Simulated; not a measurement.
# triplet AgCl at 6 levels

Wanted: a comparison of 6 runs (UHF/STO-3G, UCAM-B3LYP/STO-3G, UPBE0/STO-3G, UBCCD(T)/STO-3G, UCCSD/STO-3G, UCCSD(T)/STO-3G) of triplet AgCl. 

The results are computed with an electronic-structure code.

68 further runs of the same task are left out: 30 that didn't finish, 38 set aside as unsound or not needed.

**1. The molecule**

AgCl: 2 atoms, total charge 0, spin state triplet. As SMILES of the parent species, `[Cl][Ag]`. The coordinates come from a PBE0-D4/def2-TZVP relaxation. That shape belongs to the parent species and isn't relaxed for this state.

Bond lengths: Cl1–Ag2 2.286 Å.

**2. A single-point energy at UHF/STO-3G (run 1)**

Contents of molecule.yaml:

```yaml
basis:
  gaussian: {orbitals: STO-3G}
crystal:
  periodic: [false, false, false]
  atoms:
    - {symbol: Cl, position_ang: [0.987600, -0.377500, 0.491000]}
    - {symbol: Ag, position_ang: [-0.958100, 0.317400, -0.487000]}
magnetization: {spin_polarized: true, initial_magnetization: 2}
hamiltonian: {xc: hf}
accuracy: high
```

Started as:

```sh
dft run molecule.yaml --threads 1 --pin off --max-ram 2610MiB --events-out events.jsonl --progress --plain --runs-dir runs
```

The program printed:

```text
Warning: RAYON_NUM_THREADS=1 ignored (pool sized by the plan → 1); use --threads N
Functional definition: HF
  name "HF"
  exchange = exact_x
  correlation = 0
647 factors; integrals over basis functions are off by at most 9.4e-9 eV
mean field evaluation 1: about -152415.3388 eV, gradient 7.5e0 eV
mean field evaluation 2: about -152415.4609 eV, gradient 7.6e0 eV
mean field evaluation 4: about -152416.8868 eV, gradient 1.1e0 eV
mean field evaluation 8: about -152416.9369 eV, gradient 2.2e-3 eV
mean field evaluation 16: about -152416.8699 eV, gradient 5.2e-1 eV
mean field evaluation 32: about -152416.7242 eV, gradient 2.0e0 eV
mean field evaluation 64: about -152416.8099 eV, gradient 5.4e-2 eV
mean field evaluation 96: about -152416.8728 eV, gradient 2.9e-1 eV
mean field evaluation 128: about -152416.6715 eV, gradient 1.1e0 eV
mean field -152416.93688576 eV, -5601.2191186412 hartree, gradient 6.0e-8 eV, S^2 2.002851; 4 other end points of the search recorded, 0 dependent functions left out
reference -152416.93688576 eV, -5601.2191186412 hartree; 33, 31 occupied and 3, 5 virtual orbitals, 647 factors
Total energy: -152416.93688576 eV, -5601.2191186412 hartree
```

It took 2.2 s on 1 thread of Arm Neoverse V1, shared host; peak memory 0.12 GiB.

**3. A single-point energy at UCAM-B3LYP/STO-3G (run 2)**

Contents of input.yaml:

```yaml
crystal:
  periodic: [false, false, false]
  atoms:
    - {symbol: Cl, position_ang: [0.987600, -0.377500, 0.491000]}
    - {symbol: Ag, position_ang: [-0.958100, 0.317400, -0.487000]}
basis:
  gaussian:
    orbitals: STO-3G
magnetization:
  spin_polarized: true
  initial_magnetization: 2
hamiltonian:
  xc: {name: CAM-B3LYP}
accuracy: high
```

Started as:

```sh
dft run input.yaml --threads 1 --pin off --max-ram 2610MiB --events-out events.jsonl --progress --plain --runs-dir runs
```

The program printed:

```text
Warning: RAYON_NUM_THREADS=1 ignored (pool sized by the plan → 1); use --threads N
Functional definition: CAM-B3LYP
  name "CAM-B3LYP"
  parameter alpha = 0.19
  parameter beta = 0.46
  parameter omega = 0.33/bohr
  parameter ac = 0.81
  exchange = (1 - alpha - beta)*b88_x + beta*b88_x_sr(omega) + alpha*exact_x + beta*exact_x_lr(omega)
  correlation = (1 - ac)*vwn5_c + ac*lyp_c
647 factors; integrals over basis functions are off by at most 9.4e-9 eV
154 factors; integrals over basis functions are off by at most 7.5e-10 eV
mean field evaluation 1: about -152486.4042 eV, gradient 1.1e1 eV
mean field evaluation 2: about -152486.5843 eV, gradient 1.3e1 eV
mean field evaluation 4: about -152488.3044 eV, gradient 7.3e-1 eV
mean field evaluation 8: about -152488.3859 eV, gradient 2.8e-2 eV
mean field evaluation 16: about -152488.3859 eV, gradient 6.8e-5 eV
mean field evaluation 32: about -152488.3945 eV, gradient 1.4e-2 eV
mean field evaluation 64: about -152488.3830 eV, gradient 2.6e-2 eV
mean field -152488.39456632 eV, -5603.8451399660 hartree, gradient 3.8e-8 eV, S^2 2.002126; 7 other end points of the search recorded, 0 dependent functions left out
reference -152488.39457853 eV, -5603.8451404147 hartree; 33, 31 occupied and 3, 5 virtual orbitals, 647 factors
Total energy: -152488.39457853 eV, -5603.8451404147 hartree
```

Wall time 36 s (1 thread of Arm Neoverse V1, shared host); peak memory 0.22 GiB.

Runs 3 to 5 aren't shown in full; the table further down has their settings and results.

**4. A single-point energy at UCCSD(T)/STO-3G (run 6)**

Contents of run.yaml:

```yaml
crystal:
  periodic: [false, false, false]
  atoms:
    - symbol: Cl
      position_ang: [0.987600, -0.377500, 0.491000]
    - symbol: Ag
      position_ang: [-0.958100, 0.317400, -0.487000]
basis:
  gaussian:
    orbitals: STO-3G
scf:
  omitted_lower_state_checks: [cluster_reference, increment]
correlation:
  method: ccsd_t
  frozen_orbitals: {Ag: 14, Cl: 5}
accuracy: high
magnetization:
  spin_polarized: true
  initial_magnetization: 2
```

Started as:

```sh
dft run run.yaml --threads 1 --pin off --max-ram 2610MiB --events-out events.jsonl --progress --plain --runs-dir runs
```

The program printed:

```text
Warning: RAYON_NUM_THREADS=1 ignored (pool sized by the plan → 1); use --threads N
[... 17 lines left out ...]
19 core orbitals not correlated: weight in the atoms' cores, before any rotation towards them, 1.000 or more for the frozen orbitals, at most 0.000 for the correlated occupied ones
[... 34 lines left out ...]
Total energy: -152417.58385879 eV, -5601.2428944616 hartree
Checks for a lower state left out: cluster_reference, increment
```

Run time: 4.5 s. Hardware: 1 thread of Arm Neoverse V1, shared host; peak memory 0.12 GiB.

**5. The series**

```csv
run,level,frozen core orbitals,energy (Eh),⟨S²⟩,wall time
1,UHF/STO-3G,–,-5601.219119,2.003,2.2 s
2,UCAM-B3LYP/STO-3G,–,-5603.845140,2.002,36 s
3,UPBE0/STO-3G,–,-5603.291213,2.002,38 s
4,UBCCD(T)/STO-3G,19,-5601.242881,2.003,5.4 s
5,UCCSD/STO-3G,19,-5601.241473,2.003,4.5 s
6,UCCSD(T)/STO-3G,19,-5601.242894,2.003,4.5 s
```

**6. Summary of results**

| quantity | value |
| --- | --- |
| run 6: total energy | -5601.24289 Eh |
| run 6: correlation energy (19 core orbitals frozen) | -23.8 mEh |
| run 6: (T) correction | -1.42 mEh |
| run 6: ⟨S²⟩ of the reference determinant | 2.003 |
| run 6: T1 diagnostic | 0.016 |

**Reading.** Below the UHF energy at the same shape and in the same basis (STO-3G): UBCCD(T) -23.8 mEh; UCCSD -22.4 mEh; UCCSD(T) -23.8 mEh. Totals of different functionals can't be ranked against each other. In runs 1, 2, 3, 4, 5, 6 the basis is minimal, so the values are rough. In runs 1, 2, 3, 4, 5, 6 relativity is left out where basis or elements ask for it. All runs together took 90 s, the longest 38 s.
